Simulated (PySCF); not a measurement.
**C16H11NS (SMILES c1ccc2c(c1)sc1ccc(-n3cccc3)cc12): levels of theory compared**

Wanted: a comparison of 6 runs (HF/STO-3G, HF/3-21G, HF/6-31G, HF/def2-SVP, PBE0/def2-SVP, MP2/3-21G) of C16H11NS. The job is set up through a Python script.

The results are computed with PySCF 2.14.0.

## Step 1: Starting point

The species is C16H11NS (29 atoms), meant as a singlet with charge 0. SMILES: `c1ccc2c(c1)sc1ccc(-n3cccc3)cc12`. The coordinates come from a GFN2-xTB relaxation. This is one conformer, not always the lowest.

Some bond lengths: C1–C2 1.392 Å, C2–C3 1.380 Å, C3–C4 1.392 Å, C4–C5 1.405 Å, C1–C6 1.381 Å, C5–C6 1.385 Å, C5–S7 1.750 Å, S7–C8 1.748 Å, C8–C9 1.384 Å, C9–C10 1.378 Å, C10–C11 1.403 Å, C11–N12 1.398 Å, N12–C13 1.371 Å, C13–C14 1.363 Å, C14–C15 1.412 Å, N12–C16 1.371 Å. Some angles: C1–C2–C3 120.7°, C2–C1–C6 120.7°, C2–C3–C4 119.6°, C3–C4–C5 118.8°, C3–C4–C18 129.3°, C5–C4–C18 111.9°, C4–C5–C6 121.6°, C4–C5–S7 112.7°, C6–C5–S7 125.7°, C1–C6–C5 118.5°.

## Step 2: Energy and gradient at HF/STO-3G (run 1)

job.py

```python
import pyscf.grad
from pyscf import gto

mol = gto.Mole()
mol.atom = '''
C     -4.893480     0.759600     0.000000
C     -3.925230     1.759290     0.000000
C     -2.582830     1.441090     0.000000
C     -2.191880     0.105180     0.000000
C     -3.183160    -0.891050     0.000000
C     -4.531320    -0.573390     0.000000
S     -2.515590    -2.509050     0.000000
C     -0.892340    -1.860930     0.000000
C      0.284430    -2.589610     0.000000
C      1.488230    -1.918160     0.000000
C      1.547170    -0.516100     0.000000
N      2.781060     0.142130     0.000000
C      2.973920     1.499240     0.000000
C      4.310950     1.761930     0.000000
C      4.977130     0.517490     0.000000
C      4.017390    -0.449810     0.000000
C      0.356560     0.203250     0.000000
C     -0.865220    -0.457240     0.000000
H     -5.939200     1.027690     0.000000
H     -4.230370     2.794940     0.000000
H     -1.835720     2.220330     0.000000
H     -5.275290    -1.354770     0.000000
H      0.259460    -3.668010     0.000000
H      2.394230    -2.499990     0.000000
H      2.162270     2.196490     0.000000
H      4.767280     2.731980     0.000000
H      6.037360     0.359060     0.000000
H      4.148460    -1.511720     0.000000
H      0.355720     1.280110     0.000000
'''
mol.basis = 'sto-3g'
mol.max_memory = 9920
mol.verbose = 4
mol.build()

mf = mol.RHF()
mf.conv_tol = 1e-10
mf.kernel()
if not mf.converged:
    mf = mf.newton().run(mf.mo_coeff, mf.mo_occ)

energy = mf.e_tot
print('Final energy', energy)
grad = mf.Gradients().kernel()
dip = mf.dip_moment()
pop, q = mf.mulliken_pop()
```

Started as:

```
$ OMP_NUM_THREADS=8 python job.py
```

What it wrote:

```text
PySCF version 2.14.0

[... 87 lines left out ...]
converged SCF energy = -1051.79860771076
Final energy -1051.7986077107582
[... 11 lines left out ...]
Dipole moment(X, Y, Z, Debye): -1.52075, -0.54094,  0.00000
[... 135 lines left out ...]
charge of   28H =      0.07049
```

It took 8.1 s on 8 threads of Intel Xeon 6975P-C (Granite Rapids), shared host; peak memory 0.24 GiB.

## Step 3: Energy and gradient at HF/3-21G (run 2)

calc.py

```python
# c1ccc2c(c1)sc1ccc(-n3cccc3)cc12
from pyscf import gto, scf

mol = gto.M(
    atom='''
C       -4.893480       0.759600       0.000000
C       -3.925230       1.759290       0.000000
C       -2.582830       1.441090       0.000000
C       -2.191880       0.105180       0.000000
C       -3.183160      -0.891050       0.000000
C       -4.531320      -0.573390       0.000000
S       -2.515590      -2.509050       0.000000
C       -0.892340      -1.860930       0.000000
C        0.284430      -2.589610       0.000000
C        1.488230      -1.918160       0.000000
C        1.547170      -0.516100       0.000000
N        2.781060       0.142130       0.000000
C        2.973920       1.499240       0.000000
C        4.310950       1.761930       0.000000
C        4.977130       0.517490       0.000000
C        4.017390      -0.449810       0.000000
C        0.356560       0.203250       0.000000
C       -0.865220      -0.457240       0.000000
H       -5.939200       1.027690       0.000000
H       -4.230370       2.794940       0.000000
H       -1.835720       2.220330       0.000000
H       -5.275290      -1.354770       0.000000
H        0.259460      -3.668010       0.000000
H        2.394230      -2.499990       0.000000
H        2.162270       2.196490       0.000000
H        4.767280       2.731980       0.000000
H        6.037360       0.359060       0.000000
H        4.148460      -1.511720       0.000000
H        0.355720       1.280110       0.000000
''',
    verbose=4,
    basis='3-21g',
    max_memory=9920,
    charge=0,
    spin=0,
)

myscf = scf.RHF(mol)
myscf.conv_tol = 1e-10
myscf.kernel()
if not myscf.converged:
    myscf = myscf.newton().run(myscf.mo_coeff, myscf.mo_occ)

energy = myscf.e_tot
print('E = %.10f Eh' % energy)
grad = myscf.nuc_grad_method().kernel()
dip = myscf.dip_moment()
pop, q = myscf.mulliken_pop()
```

Started as:

```
$ OMP_NUM_THREADS=8 python calc.py
```

What it wrote:

```text
PySCF version 2.14.0

[... 91 lines left out ...]
converged SCF energy = -1058.58294089642
[... 12 lines left out ...]
Dipole moment(X, Y, Z, Debye): -0.78667,  0.65512,  0.00000
[... 218 lines left out ...]
charge of   28H =      0.25485
```

Wall time 7.5 s (8 threads of Intel Xeon 6975P-C (Granite Rapids), shared host); peak memory 1.3 GiB.

Runs 3 to 5 aren't shown in full; the table further down has their settings and results.

## Step 4: Energy and forces at MP2/3-21G (run 6)

run.py

```python
import pyscf.grad
from pyscf import gto, mp

mol = gto.M(
    atom='''
C       -4.893480       0.759600       0.000000
C       -3.925230       1.759290       0.000000
C       -2.582830       1.441090       0.000000
C       -2.191880       0.105180       0.000000
C       -3.183160      -0.891050       0.000000
C       -4.531320      -0.573390       0.000000
S       -2.515590      -2.509050       0.000000
C       -0.892340      -1.860930       0.000000
C        0.284430      -2.589610       0.000000
C        1.488230      -1.918160       0.000000
C        1.547170      -0.516100       0.000000
N        2.781060       0.142130       0.000000
C        2.973920       1.499240       0.000000
C        4.310950       1.761930       0.000000
C        4.977130       0.517490       0.000000
C        4.017390      -0.449810       0.000000
C        0.356560       0.203250       0.000000
C       -0.865220      -0.457240       0.000000
H       -5.939200       1.027690       0.000000
H       -4.230370       2.794940       0.000000
H       -1.835720       2.220330       0.000000
H       -5.275290      -1.354770       0.000000
H        0.259460      -3.668010       0.000000
H        2.394230      -2.499990       0.000000
H        2.162270       2.196490       0.000000
H        4.767280       2.731980       0.000000
H        6.037360       0.359060       0.000000
H        4.148460      -1.511720       0.000000
H        0.355720       1.280110       0.000000
''',
    verbose=3,
    basis='3-21g',
    charge=0,
    max_memory=9920,
)

hf = mol.RHF()
hf.conv_tol = 1e-10
hf.kernel()
if not hf.converged:
    hf = hf.newton().run(hf.mo_coeff, hf.mo_occ)

pt = mp.MP2(hf, frozen=22).run()
e_final = pt.e_tot
print('E(%s) = %.9f' % ('MP2', e_final))
grad = pt.Gradients().kernel()
hf.analyze()
```

Started as:

```
$ OMP_NUM_THREADS=8 python run.py
```

What it wrote:

```text
converged SCF energy = -1058.58294089641
[... 39 lines left out ...]
MO #28  energy= -1.06996855385806  occ= 2
[... 31 lines left out ...]
MO #60  energy= -0.405411122166878 occ= 2
[... 31 lines left out ...]
MO #92  energy= 0.494979805584662  occ= 0
[... 31 lines left out ...]
MO #124 energy= 1.03639028546429   occ= 0
[... 31 lines left out ...]
MO #156 energy= 1.5335475415107    occ= 0
[... 31 lines left out ...]
MO #188 energy= 3.26288102952213   occ= 0
[... 30 lines left out ...]
Dipole moment(X, Y, Z, Debye): -0.78667,  0.65512,  0.00000
```

Wall time 66 s (8 threads of Intel Xeon 6975P-C (Granite Rapids), shared host); peak memory 4.3 GiB.

## Step 5: Overview of the runs

| run | level | integration grid | frozen core orbitals | energy (Eh) | dipole moment (D) of the reference | HOMO energy (eV) | LUMO energy (eV) | wall time |
| --- | --- | --- | --- | --- | --- | --- | --- | --- |
| 1 | HF/STO-3G | – | – | -1051.798608 | 1.61 | -5.77 | 5.52 | 8.1 s |
| 2 | HF/3-21G | – | – | -1058.582941 | 1.02 | -7.79 | 2.31 | 7.5 s |
| 3 | HF/6-31G | – | – | -1063.973694 | 1.02 | -7.69 | 2.34 | 19 s |
| 4 | HF/def2-SVP | – | – | -1063.658279 | 0.90 | -7.73 | 2.09 | 53 s |
| 5 | PBE0/def2-SVP | 5 | – | -1067.762624 | 0.91 | -6.01 | -1.26 | 1.8 min |
| 6 | MP2/3-21G | – | 22 | -1060.129891 | 1.02 | -7.79 | 2.31 | 66 s |

## Step 6: What came out

| quantity | value |
| --- | --- |
| run 6: total energy | -1060.12989 Eh |
| run 6: dipole moment (Hartree–Fock density) | 1.02 D |
| run 6: HOMO energy (Hartree–Fock orbitals) | -7.79 eV |
| run 6: LUMO energy (Hartree–Fock orbitals) | 2.31 eV |
| run 6: HOMO–LUMO gap (Hartree–Fock orbitals) | 10.10 eV |
| run 6: correlation energy (22 core orbitals frozen) | -1547.0 mEh |
| run 6: largest force on an atom | 2.906 eV/Å |

What this shows: Over runs 1, 2, 3, 4, 5 the dipole moment (its size) runs from 0.90 D (HF/def2-SVP) to 1.61 D (HF/STO-3G). Over runs 1, 2, 3, 4, 5 the HOMO–LUMO gap runs from 4.75 eV (PBE0/def2-SVP) to 11.28 eV (HF/STO-3G). The two ends differ in method and basis. In run 1 the basis is minimal, so the values are rough. All runs together took 4.4 min, the longest 1.8 min.
